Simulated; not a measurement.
**ThSb3 (AuCu3 type): from the first guess to the electronic structure**

What volume does ThSb3 (AuCu3 type) take, and is it a metal or an insulator at this level? The pressure is brought towards zero step by step, and the electronic structure follows. The cell was built by placing the elements on the sites of a structure type; the runs don't test whether it is the stable form.

Program: an electronic-structure code. Level of theory: DFT PBEsol, scalar-relativistic, plane waves, PAW. These are calculated values, not measurements.

## Step 1: The starting structure

It takes space group Pm-3m (No. 221, cubic). Conventional cell: a = 4.971 Å, b = 4.971 Å, c = 4.971 Å, α = 90.00°, β = 90.00°, γ = 90.00°. Th (site symmetry m-3m) has 12 Sb at 3.52 Å as nearest neighbours. Sb (site symmetry 4/mmm) has 4 Th at 3.52 Å and 8 Sb at 3.52 Å as nearest neighbours.

Coordinates:

```cif
data_structure
_symmetry_space_group_name_H-M 'P 1'
_symmetry_Int_Tables_number 1
_cell_length_a 4.9711
_cell_length_b 4.9711
_cell_length_c 4.9711
_cell_angle_alpha 90.000
_cell_angle_beta 90.000
_cell_angle_gamma 90.000
_cell_volume 122.84
loop_
_atom_site_label
_atom_site_type_symbol
_atom_site_fract_x
_atom_site_fract_y
_atom_site_fract_z
_atom_site_occupancy
Th1 Th 0.00000 0.00000 0.00000 1
Sb1 Sb 0.00000 0.50000 0.50000 1
Sb2 Sb 0.50000 0.50000 0.00000 1
Sb3 Sb 0.50000 0.00000 0.50000 1
```

## Step 2: The first run

The input, input.yaml:

```yaml
crystal:
  lattice:
    - [4.9710729681, 0.0, 0.0]
    - [0.0, 4.9710729681, 0.0]
    - [0.0, 0.0, 4.9710729681]
  atoms:
    - { symbol: Th, position: [0.0, 0.0, 0.0] }
    - { symbol: Sb, position: [0.0, 0.5, 0.5] }
    - { symbol: Sb, position: [0.5, 0.5, 0.0] }
    - { symbol: Sb, position: [0.5, 0.0, 0.5] }
basis:
  ecutwfc: 420
  ecutrho_ratio: 4
kpoints:
  mp_grid: { grid: [8, 8, 8] }
hamiltonian:
  xc: pbesol
scf:
  occupations: { method: gaussian, width: 0.05 }
output:
  forces: true
  stress: true
  eigenvalues: true
```

Output, cut to the lines that bear on the results:

```text
Warning: RAYON_NUM_THREADS=4 ignored (pool sized by the plan → 4); use --threads N
[...]
Pseudopotentials: kind: paw
Pseudopotential: Th, paw, valence charge 12, recommended cutoff 420 eV (normal), Th.paw
Pseudopotential: Sb, paw, valence charge 15, recommended cutoff 420 eV (normal), Sb.paw
Functional definition: PBEsol
[...]
Crystal: 4 atoms, lattice volume = 122.843 Å³
Basis set: ecut = 420 eV, 2469 PW (Γ), exchange–correlation on 72×72×72 points (8 copies of the dense FFT grid, shifted against one another)
Bands: 35, of which v1, the nominal top of the filled ones, is band 29 counted from 1 (28 counted from 0)
Symmetry: 48 space group operations
Space group: Pm-3m (ITA 221), of the structure as read, at distance tolerance 5.0e-5 Å
k-points: 35 of 512
[...]
SCF iter   1: F=—  HF=-32281.921490 eV  |F-HF|=—  |Δ(HF+E_count)|=         —  Δρ=3.86e-3  dr2=3.41e-2  ethr=1.77e-3  ⟨swp⟩=5.9  Hψ=4691  notcnv=0
[...]
SCF iter   7: F=-32281.914173 eV  HF=-32281.914173 eV  |F-HF|=7.02e-9  |Δ(HF+E_count)|=   1.96e-8  Δρ=5.18e-6  dr2=2.66e-8  ethr=1.75e-10  ⟨swp⟩=10.7  Hψ=5879  notcnv=0
[...]
SCF converged after 7 iterations
Free energy (F): -32281.914173 eV
[...]
E sigma→0 (E₀):  -32281.911852 eV
Entropy (-TS):   -0.004642 eV (-1.160 meV/atom)
Fermi energy:    11.549586 eV
[...]
--- Forces (eV/Å), atoms counted from 1 ---
  atom   1  Th     0.00000000     0.00000000     0.00000000
  atom   2  Sb     0.00000000    -0.00000000    -0.00000000
  atom   3  Sb    -0.00000000    -0.00000000     0.00000000
  atom   4  Sb     0.00000000    -0.00000000    -0.00000000
[...]
--- Stress (GPa, compression-positive) ---
       -8.992532       0.000000       0.000000
       -0.000000      -8.992532       0.000000
        0.000000       0.000000      -8.992532
  P = ⅓ Tr σ = -8.9925 GPa (-89.925 kbar)
--- Band table (eV; the first three rows and the last of 35) ---
[...]
```

It took 2.8 s on 4 threads of an Arm CPU, shared host; peak memory 0.51 GiB.

Result: volume 30.711 Å³/atom, pressure -8.99 GPa, a metal on this mesh.

## Step 3: Next volume: 29.175 Å³/atom

input.yaml, as its differences from that of step 2:

```diff
@@ -2,5 +2,5 @@
   lattice:
-    - [4.9710729681, 0.0, 0.0]
-    - [0.0, 4.9710729681, 0.0]
-    - [0.0, 0.0, 4.9710729681]
+    - [4.886801214, 0.0, 0.0]
+    - [0.0, 4.886801214, 0.0]
+    - [0.0, 0.0, 4.886801214]
   atoms:
```

Output, cut to the lines that bear on the results:

```text
Warning: RAYON_NUM_THREADS=4 ignored (pool sized by the plan → 4); use --threads N
[...]
[... 4 set-up lines as earlier in the session ...]
[...]
Crystal: 4 atoms, lattice volume = 116.701 Å³
Basis set: ecut = 420 eV, 2301 PW (Γ), exchange–correlation on 72×72×72 points (8 copies of the dense FFT grid, shifted against one another)
Bands: 35, of which v1, the nominal top of the filled ones, is band 29 counted from 1 (28 counted from 0)
[... 1 set-up line as earlier in the session ...]
Space group: Pm-3m (ITA 221), of the structure as read, at distance tolerance 4.9e-5 Å
k-points: 35 of 512
[...]
SCF iter   1: F=—  HF=-32282.226086 eV  |F-HF|=—  |Δ(HF+E_count)|=         —  Δρ=3.88e-3  dr2=2.72e-2  ethr=1.77e-3  ⟨swp⟩=6.0  Hψ=4743  notcnv=0
[...]
SCF iter   7: F=-32282.219023 eV  HF=-32282.219023 eV  |F-HF|=2.87e-10  |Δ(HF+E_count)|=   2.87e-8  Δρ=3.76e-6  dr2=1.76e-8  ethr=1.75e-10  ⟨swp⟩=10.5  Hψ=5695  notcnv=0
[...]
SCF converged after 7 iterations
Free energy (F): -32282.219023 eV
[...]
E sigma→0 (E₀):  -32282.216972 eV
Entropy (-TS):   -0.004102 eV (-1.026 meV/atom)
Fermi energy:    12.350599 eV
[...]
--- Forces (eV/Å), atoms counted from 1 ---
  atom   1  Th     0.00000000     0.00000000     0.00000000
  atom   2  Sb     0.00000000    -0.00000000    -0.00000000
  atom   3  Sb     0.00000000    -0.00000000     0.00000000
  atom   4  Sb     0.00000000    -0.00000000     0.00000000
[...]
--- Stress (GPa, compression-positive) ---
       -6.793380       0.000000       0.000000
       -0.000000      -6.793380       0.000000
        0.000000       0.000000      -6.793380
  P = ⅓ Tr σ = -6.7934 GPa (-67.934 kbar)
--- Band table (eV; the first three rows and the last of 35) ---
[...]
```

Run time: 2.8 s. Hardware: 4 threads of an Arm CPU, shared host; peak memory 0.5 GiB.

This gives: volume 29.175 Å³/atom, pressure -6.79 GPa, a metal on this mesh.

## Step 4: Stepping to 27.716 Å³/atom

input.yaml, as its differences from that of step 3:

```diff
@@ -2,5 +2,5 @@
   lattice:
-    - [4.886801214, 0.0, 0.0]
-    - [0.0, 4.886801214, 0.0]
-    - [0.0, 0.0, 4.886801214]
+    - [4.8039580707, 0.0, 0.0]
+    - [0.0, 4.8039580707, 0.0]
+    - [0.0, 0.0, 4.8039580707]
   atoms:
```

Output, cut to the lines that bear on the results:

```text
Warning: RAYON_NUM_THREADS=4 ignored (pool sized by the plan → 4); use --threads N
[...]
[... 4 set-up lines as earlier in the session ...]
[...]
Crystal: 4 atoms, lattice volume = 110.866 Å³
Basis set: ecut = 420 eV, 2109 PW (Γ), exchange–correlation on 72×72×72 points (8 copies of the dense FFT grid, shifted against one another)
Bands: 35, of which v1, the nominal top of the filled ones, is band 29 counted from 1 (28 counted from 0)
[... 1 set-up line as earlier in the session ...]
Space group: Pm-3m (ITA 221), of the structure as read, at distance tolerance 4.8e-5 Å
k-points: 35 of 512
[...]
SCF iter   1: F=—  HF=-32282.423315 eV  |F-HF|=—  |Δ(HF+E_count)|=         —  Δρ=3.82e-3  dr2=1.90e-2  ethr=1.77e-3  ⟨swp⟩=6.0  Hψ=4735  notcnv=0
[...]
SCF iter   7: F=-32282.417197 eV  HF=-32282.417197 eV  |F-HF|=2.12e-9  |Δ(HF+E_count)|=   1.67e-8  Δρ=2.13e-6  dr2=6.72e-9  ethr=1.75e-10  ⟨swp⟩=9.9  Hψ=5228  notcnv=0
[...]
SCF converged after 7 iterations
Free energy (F): -32282.417197 eV
[...]
E sigma→0 (E₀):  -32282.415141 eV
Entropy (-TS):   -0.004114 eV (-1.028 meV/atom)
Fermi energy:    13.187160 eV
[...]
--- Forces (eV/Å), atoms counted from 1 ---
  atom   1  Th    -0.00000000    -0.00000000     0.00000000
  atom   2  Sb     0.00000000    -0.00000000    -0.00000000
  atom   3  Sb     0.00000000    -0.00000000     0.00000000
  atom   4  Sb     0.00000000    -0.00000000    -0.00000000
[...]
--- Stress (GPa, compression-positive) ---
       -3.950749       0.000000       0.000000
        0.000000      -3.950749       0.000000
        0.000000       0.000000      -3.950749
  P = ⅓ Tr σ = -3.9507 GPa (-39.507 kbar)
--- Band table (eV; the first three rows and the last of 35) ---
[...]
```

It took 2.8 s on 4 threads of an Arm CPU, shared host; peak memory 0.49 GiB.

This gives: volume 27.716 Å³/atom, pressure -3.95 GPa, metallic.

## Step 5: Next volume: 26.331 Å³/atom

input.yaml, as its differences from that of step 4:

```diff
@@ -2,5 +2,5 @@
   lattice:
-    - [4.8039580707, 0.0, 0.0]
-    - [0.0, 4.8039580707, 0.0]
-    - [0.0, 0.0, 4.8039580707]
+    - [4.7225193198, 0.0, 0.0]
+    - [0.0, 4.7225193198, 0.0]
+    - [0.0, 0.0, 4.7225193198]
   atoms:
```

Output, cut to the lines that bear on the results:

```text
Warning: RAYON_NUM_THREADS=4 ignored (pool sized by the plan → 4); use --threads N
[...]
[... 4 set-up lines as earlier in the session ...]
[...]
Crystal: 4 atoms, lattice volume = 105.323 Å³
Basis set: ecut = 420 eV, 2103 PW (Γ), exchange–correlation on 64×64×64 points (8 copies of the dense FFT grid, shifted against one another)
Bands: 35, of which v1, the nominal top of the filled ones, is band 29 counted from 1 (28 counted from 0)
[... 1 set-up line as earlier in the session ...]
Space group: Pm-3m (ITA 221), of the structure as read, at distance tolerance 4.7e-5 Å
k-points: 35 of 512
[...]
SCF iter   1: F=—  HF=-32282.499436 eV  |F-HF|=—  |Δ(HF+E_count)|=         —  Δρ=3.78e-3  dr2=1.16e-2  ethr=1.77e-3  ⟨swp⟩=6.0  Hψ=4802  notcnv=0
[...]
SCF iter   7: F=-32282.494893 eV  HF=-32282.494893 eV  |F-HF|=3.22e-9  |Δ(HF+E_count)|=   1.47e-7  Δρ=2.75e-6  dr2=1.30e-8  ethr=1.75e-10  ⟨swp⟩=9.7  Hψ=5737  notcnv=0
[...]
SCF converged after 7 iterations
Free energy (F): -32282.494893 eV
[...]
E sigma→0 (E₀):  -32282.492631 eV
Entropy (-TS):   -0.004525 eV (-1.131 meV/atom)
Fermi energy:    14.068613 eV
[...]
--- Forces (eV/Å), atoms counted from 1 ---
  atom   1  Th    -0.00000000     0.00000000     0.00000000
  atom   2  Sb     0.00000000    -0.00000000     0.00000000
  atom   3  Sb     0.00000000    -0.00000000    -0.00000000
  atom   4  Sb    -0.00000000    -0.00000000     0.00000000
[...]
--- Stress (GPa, compression-positive) ---
       -0.382023      -0.000000      -0.000000
        0.000000      -0.382023       0.000000
       -0.000000       0.000000      -0.382023
  P = ⅓ Tr σ = -0.3820 GPa (-3.820 kbar)
--- Band table (eV; the first three rows and the last of 35) ---
[...]
```

Run time: 2.2 s. Hardware: 4 threads of an Arm CPU, shared host; peak memory 0.47 GiB.

This gives: volume 26.331 Å³/atom, pressure -0.38 GPa, no gap.

## Step 6: Volume 26.203 Å³/atom

input.yaml, as its differences from that of step 5:

```diff
@@ -2,5 +2,5 @@
   lattice:
-    - [4.7225193198, 0.0, 0.0]
-    - [0.0, 4.7225193198, 0.0]
-    - [0.0, 0.0, 4.7225193198]
+    - [4.7148909326, 0.0, 0.0]
+    - [0.0, 4.7148909326, 0.0]
+    - [0.0, 0.0, 4.7148909326]
   atoms:
```

Output, cut to the lines that bear on the results:

```text
Warning: RAYON_NUM_THREADS=4 ignored (pool sized by the plan → 4); use --threads N
[...]
[... 4 set-up lines as earlier in the session ...]
[...]
Crystal: 4 atoms, lattice volume = 104.813 Å³
Basis set: ecut = 420 eV, 2103 PW (Γ), exchange–correlation on 64×64×64 points (8 copies of the dense FFT grid, shifted against one another)
Bands: 35, of which v1, the nominal top of the filled ones, is band 29 counted from 1 (28 counted from 0)
[... 2 set-up lines as earlier in the session ...]
k-points: 35 of 512
[...]
SCF iter   1: F=—  HF=-32282.499882 eV  |F-HF|=—  |Δ(HF+E_count)|=         —  Δρ=3.78e-3  dr2=1.11e-2  ethr=1.77e-3  ⟨swp⟩=6.0  Hψ=4822  notcnv=0
[...]
SCF iter   7: F=-32282.495505 eV  HF=-32282.495505 eV  |F-HF|=4.29e-9  |Δ(HF+E_count)|=   1.66e-7  Δρ=2.82e-6  dr2=1.41e-8  ethr=1.75e-10  ⟨swp⟩=7.8  Hψ=5562  notcnv=0
[...]
SCF converged after 7 iterations
Free energy (F): -32282.495505 eV
[...]
E sigma→0 (E₀):  -32282.493250 eV
Entropy (-TS):   -0.004511 eV (-1.128 meV/atom)
Fermi energy:    14.154511 eV
[...]
--- Forces (eV/Å), atoms counted from 1 ---
  atom   1  Th    -0.00000000     0.00000000     0.00000000
  atom   2  Sb     0.00000000     0.00000000     0.00000000
  atom   3  Sb     0.00000000     0.00000000     0.00000000
  atom   4  Sb     0.00000000    -0.00000000     0.00000000
[...]
--- Stress (GPa, compression-positive) ---
       -0.003098       0.000000       0.000000
        0.000000      -0.003098       0.000000
        0.000000       0.000000      -0.003098
  P = ⅓ Tr σ = -0.0031 GPa (-0.031 kbar)
--- Band table (eV; the first three rows and the last of 35) ---
[...]
```

Wall time 2.2 s (4 threads of an Arm CPU, shared host); peak memory 0.48 GiB.

Result: volume 26.203 Å³/atom, pressure 0.00 GPa, a metal on this mesh.

## Step 7: The way to zero pressure

| step | level | mesh | relaxed | volume (Å³/atom) | pressure (GPa) |
| --- | --- | --- | --- | --- | --- |
| 2 | PBEsol | 8×8×8 | nothing | 30.711 | -8.99 |
| 3 | PBEsol | 8×8×8 | nothing | 29.175 | -6.79 |
| 4 | PBEsol | 8×8×8 | nothing | 27.716 | -3.95 |
| 5 | PBEsol | 8×8×8 | nothing | 26.331 | -0.38 |
| 6 | PBEsol | 8×8×8 | nothing | 26.203 | 0.00 |

The cell before and after:

| cell as typed | before | after | change |
| --- | --- | --- | --- |
| a (Å) | 4.971 | 4.715 | -5.2 % |
| b (Å) | 4.971 | 4.715 | -5.2 % |
| c (Å) | 4.971 | 4.715 | -5.2 % |
| volume (Å³/atom) | 30.711 | 26.203 | -14.7 % |
| shortest distance (Å) | 3.515 | 3.334 | -5.2 % |
| space group | Pm-3m | Pm-3m | same |

(Part 1 of 2 ends here.)
